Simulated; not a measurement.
# TiPb: response at fixed volumes, part 2 of 2

This session takes TiPb and sets out to find the volume at zero pressure and see how it responds at chosen volumes.

DFT PBEsol, scalar-relativistic, plane waves, PAW. The cell was made up by rule, so the compound may not exist in this form.

## Step 8: Phonons at Γ at 0.932 V0

input.yaml

```yaml
crystal:
  lattice:
    - [3.3674, 0.0, 0.0]
    - [0.0, 3.3674, 0.0]
    - [0.0, 0.0, 3.3674]
  atoms:
    - { symbol: Ti, position: [0.0, 0.0, 0.0] }
    - { symbol: Pb, position: [0.5, 0.5, 0.5] }
basis:
  ecutwfc: 420
kpoints:
  mp_grid: { grid: [12, 12, 12] }
hamiltonian:
  xc: pbesol
scf:
  occupations: { method: fermi_dirac, width: 0.15 }
output:
  eigenvalues: true
phonons:
  method: dfpt
  eigenvectors: true
```

Command:

```console
dft run input.yaml --threads 1 --pin off --max-ram 1228MiB --backend cpu --events-out ev --progress --plain --runs-dir out
```

The log of the run:

```text
Warning: RAYON_NUM_THREADS=1 ignored (pool sized by the plan → 1); use --threads N
band count auto-derived: 18 (N_el = 26.0; filled up to band 13; 17 by the electrons, moments and atoms)
Engine: dft, aarch64-unknown-linux-gnu
Pseudopotentials: kind: paw
Pseudopotential: Ti, paw, valence charge 12, recommended cutoff 420 eV (normal), Ti.paw
Pseudopotential: Pb, paw, valence charge 14, recommended cutoff 420 eV (normal), Pb.paw
Functional definition: PBEsol
  exchange = pbesol_x
  correlation = pbesol_c
Crystal: 2 atoms, lattice volume = 38.184 Å³
Basis set: ecut = 420 eV, 739 PW (Γ), exchange–correlation on 48×48×48 points (8 copies of the dense FFT grid, shifted against one another)
Bands: 18, of which v1, the nominal top of the filled ones, is band 13 counted from 1 (12 counted from 0)
Symmetry: 48 space group operations
k-points: 196 of 1728 (irreducible under 8 space group operations, time reversal used)
Non-local potential: Ti, projectors of the file, l = 0: 3, l = 1: 2, l = 2: 3, l = 3: 1
Non-local potential: Pb, projectors of the file, l = 0: 2, l = 1: 2, l = 2: 2, l = 3: 2
PAW form: soft (Blöchl's): semilocal exchange-correlation on the pseudo side does not see the compensation charge
PAW frozen core: Ti, regenerated for the run's functional, and the local potential with it (the file was generated under x = pbe(κ = 0.804, μ = 0.2195149727645171), c = pbe(β = 0.06672455060314922))
PAW frozen core: Pb, regenerated for the run's functional, and the local potential with it (the file was generated under x = pbe(κ = 0.804, μ = 0.2195149727645171), c = pbe(β = 0.06672455060314922))
PAW one-centre angular grid: Ti, 590 points (default); XC on 64 Gauss nodes
PAW one-centre angular grid: Pb, 590 points (default); XC on 64 Gauss nodes
Initial density: superposition of atomic densities (neutral atoms: chi_scale 0, normalization atom), corrected by the library's trained network
Initial wavefunctions: pseudopotential atomic-orbital guess
Functional: x = pbesol(κ = 0.804, μ = 0.12345679012345678), c = pbesol(β = 0.046)
SCF iter   1: F=—  HF=-14228.568111 eV  |F-HF|=—  |Δ(HF+E_count)|=         —  Δρ=3.99e-3  dr2=3.17e-3  ethr=1.77e-3  ⟨swp⟩=5.3  Hψ=15749  notcnv=0
preconditioner: auto → none  [metal: Δε(μ)=0.018 eV  Ē_g=13.455 eV  σ=0.150 eV  W_gap=0.03  n_scr=6 (ndim 8)  ℏωp=25.5 eV  f_vac=0.000  D(μ)=3.07/eV (n_scr^D=32)  sad-step TF]
SCF iter   2: F=—  HF=-14228.566962 eV  |F-HF|=—  |Δ(HF+E_count)|=   1.15e-3  Δρ=2.14e-3  dr2=9.87e-4  ethr=1.22e-5  ⟨swp⟩=2.6  Hψ=7221  notcnv=0
SCF iter   3: F=—  HF=-14228.566766 eV  |F-HF|=—  |Δ(HF+E_count)|=   1.96e-4  Δρ=4.46e-4  dr2=7.10e-5  ethr=3.80e-6  ⟨swp⟩=2.0  Hψ=5344  notcnv=0
SCF iter   4: F=—  HF=-14228.566733 eV  |F-HF|=—  |Δ(HF+E_count)|=   3.28e-5  Δρ=9.92e-5  dr2=4.37e-6  ethr=2.73e-7  ⟨swp⟩=2.0  Hψ=5085  notcnv=0
SCF iter   5: F=—  HF=-14228.566735 eV  |F-HF|=—  |Δ(HF+E_count)|=   1.43e-6  Δρ=2.56e-5  dr2=3.38e-7  ethr=1.68e-8  ⟨swp⟩=1.9  Hψ=3874  notcnv=0
SCF iter   6: F=—  HF=-14228.566734 eV  |F-HF|=—  |Δ(HF+E_count)|=   5.17e-7  Δρ=3.22e-6  dr2=3.84e-9  ethr=1.30e-9  ⟨swp⟩=2.2  Hψ=5232  notcnv=0
SCF iter   7: F=—  HF=-14228.566734 eV  |F-HF|=—  |Δ(HF+E_count)|=  9.99e-10  Δρ=3.34e-7  dr2=4.12e-11  ethr=1.48e-11  ⟨swp⟩=2.1  Hψ=5471  notcnv=0
SCF iter   8: F=-14228.566734 eV  HF=-14228.566734 eV  |F-HF|=1.09e-11  |Δ(HF+E_count)|=  1.64e-11  Δρ=4.36e-8  dr2=6.86e-13  ethr=1.00e-12  ⟨swp⟩=7.4  Hψ=17327  notcnv=0
SCF 1 converged in 8 iterations: F = -14228.566734 eV  dr2 = 6.86e-13
DFPT response loops at Γ: preconditioner auto → Kerker (q_TF=auto, 2.559 Å⁻¹) (partly filled bands, converged f_vac=0.000); β = 1.00, the filter's whole step (`scf.mixing.beta` (0.50) is not read by the response loops under this deck's `scf.mixing.preconditioner`; to damp them name `kerker` or `kerker_dos`, under which they read `scf.mixing.beta`, and type it under 1.00, their step now; both keys bind the ground state too); Broyden in place of MSR1
SCF converged after 8 iterations
Free energy (F): -14228.566734 eV
Harris-Foulkes:  -14228.566734 eV  (|F-HF|=1.09e-11)
Internal energy: -14228.346941 eV  (E = F + TS)
E sigma→0 (E₀):  -14228.456837 eV
Entropy (-TS):   -0.219794 eV (-109.897 meV/atom)
Fermi energy:    15.495707 eV
--- Per-component energies (eV) ---
  E_band       = -108.438298
  E_kinetic    = 569.908379
  E_local      = -1574.593941  (includes V_loc(G=0)·N_el)
  E_nonlocal   = 363.469156
  E_hartree    = 651.895259
  E_xc         = -317.176127
  E_vxc        = -256.534850  (∫ρ·V_xc dr)
  E_paw        = -11283.360088  (= ΣΔE_a)
  E_vpaw       = -514.477715  (= ΣTr[D̂ρ^β])
  E_aug_tail   = 0.000185  (compensation charges beyond the density's cutoff)
  E_ewald      = -2638.691265
  E_core_change = 0.201501  (= ΣΔE_core)
  E_smearing   = -0.219794  (= −TS)
  E_closure    = 0.000000  (closes the sum)
  Σ components = -14228.566734   (vs F -14228.566734, Δ=0.00e0)
--- Band table (eV; the first three rows and the last of 196) ---
  k-point 0: bands = ["-41.1671", "-17.5334", "-17.5334", "-17.5334", "-1.6552", "-1.6552", "-1.2745", "-1.2745", "-1.2745", "3.3451", "14.6795", "14.6795", "17.1048", "17.1048", "17.1048", "18.0560", "18.0560", "18.0560"]
  k-point 1: bands = ["-41.1666", "-17.5405", "-17.5330", "-17.5330", "-1.6524", "-1.6308", "-1.2816", "-1.2816", "-1.2730", "3.4439", "14.5184", "14.6845", "16.7302", "16.7302", "17.0973", "17.5566", "18.5431", "18.5431"]
  k-point 2: bands = ["-41.1652", "-17.5599", "-17.5318", "-17.5318", "-1.6450", "-1.5646", "-1.3009", "-1.3009", "-1.2691", "3.7377", "13.8171", "14.6983", "16.1927", "16.1927", "16.9956", "17.0769", "19.4198", "19.4198"]
  k-point 195: bands = ["-41.1454", "-17.6132", "-17.6132", "-17.6132", "-1.5202", "-1.5202", "-1.5202", "-1.0276", "-1.0276", "9.8060", "11.8157", "11.8157", "11.8157", "17.8378", "17.8378", "18.9867", "18.9867", "18.9867"]
--- Phonons (Γ-DFPT): 2 representative perturbations + reference, on 196 of 1728 k-points (Σ response iterations 6) ---
  k mesh reduced under 8 symmetry operations, with k and −k counted as one. Each operation leaves every solved perturbation unchanged. A smaller set is not used because it would not reduce the number of displacements times k-points to solve
  ASR residual: 1.568e-3 → 0.000e0 eV/Å²; symmetrization residual: 4.410e-6 eV/Å²
  ASR residual per site (eV/Å²): 1.57e-3 1.29e-5
  Γ frequencies (cm⁻¹): 0.00 0.00 0.00 205.66 205.66 205.66
  non-analytic LO–TO correction: not included (Born effective charges unavailable; polar crystals: no LO–TO splitting at Γ)
```

Wall time 66 s (1 thread of Arm Neoverse N1, shared host); peak memory 0.69 GiB.

Optical levels at the zone centre, without the three acoustic modes (i: imaginary):

```csv
cm⁻¹,THz,modes
206,6.17,3
```

Displacements in the lowest optical mode (206 cm⁻¹), eigenvector over the root of the mass, scaled so that the longest move is 1. It is one member of a degenerate level, so its direction within the level is arbitrary.

```csv
atom,x,y,z
Ti1,0.00,-0.06,1.00
Pb2,0.00,0.01,-0.23
```

## Step 9: Volume by volume

Pressures: 7.7, 0.3 GPa. Modes by rank, without the LO field; the k mesh follows the cell.

|  | 0.932 V0 | 1.000 V0 |
| --- | --- | --- |
| volume (Å³/atom) | 19.09 | 20.49 |
| gap on the mesh (eV) | 0.00 | 0.00 |
| mode 1 (cm⁻¹) | 206 | 179 |

## Step 10: What came out

The summary covers parts 1 to 2.

| quantity | value |
| --- | --- |
| reference volume V0, last point of the coarse search | 20.48 Å³/atom at 0.0 GPa |
| pressure, gap at 1.000 V0 | 0.3 GPa, none (metal) |
| optical modes at Γ at 1.000 V0 | 179 cm⁻¹ |
| pressure, gap at 0.932 V0 | 7.7 GPa, none (metal) |
| optical modes at Γ at 0.932 V0 | 206 cm⁻¹ |

**Reading.** All optical modes at Γ at 1.000 V0 are real, so no distortion that keeps the cell lowers the energy to second order; that says nothing of other wave vectors. All optical modes at Γ at 0.932 V0 are real. From the smallest to the largest volume the highest mode goes from 206 to 179 cm⁻¹ and the lowest from 206 to 179 cm⁻¹. Spin-orbit coupling is left out for Pb. In a metal such response values depend on mesh and smearing, which were not converged here.
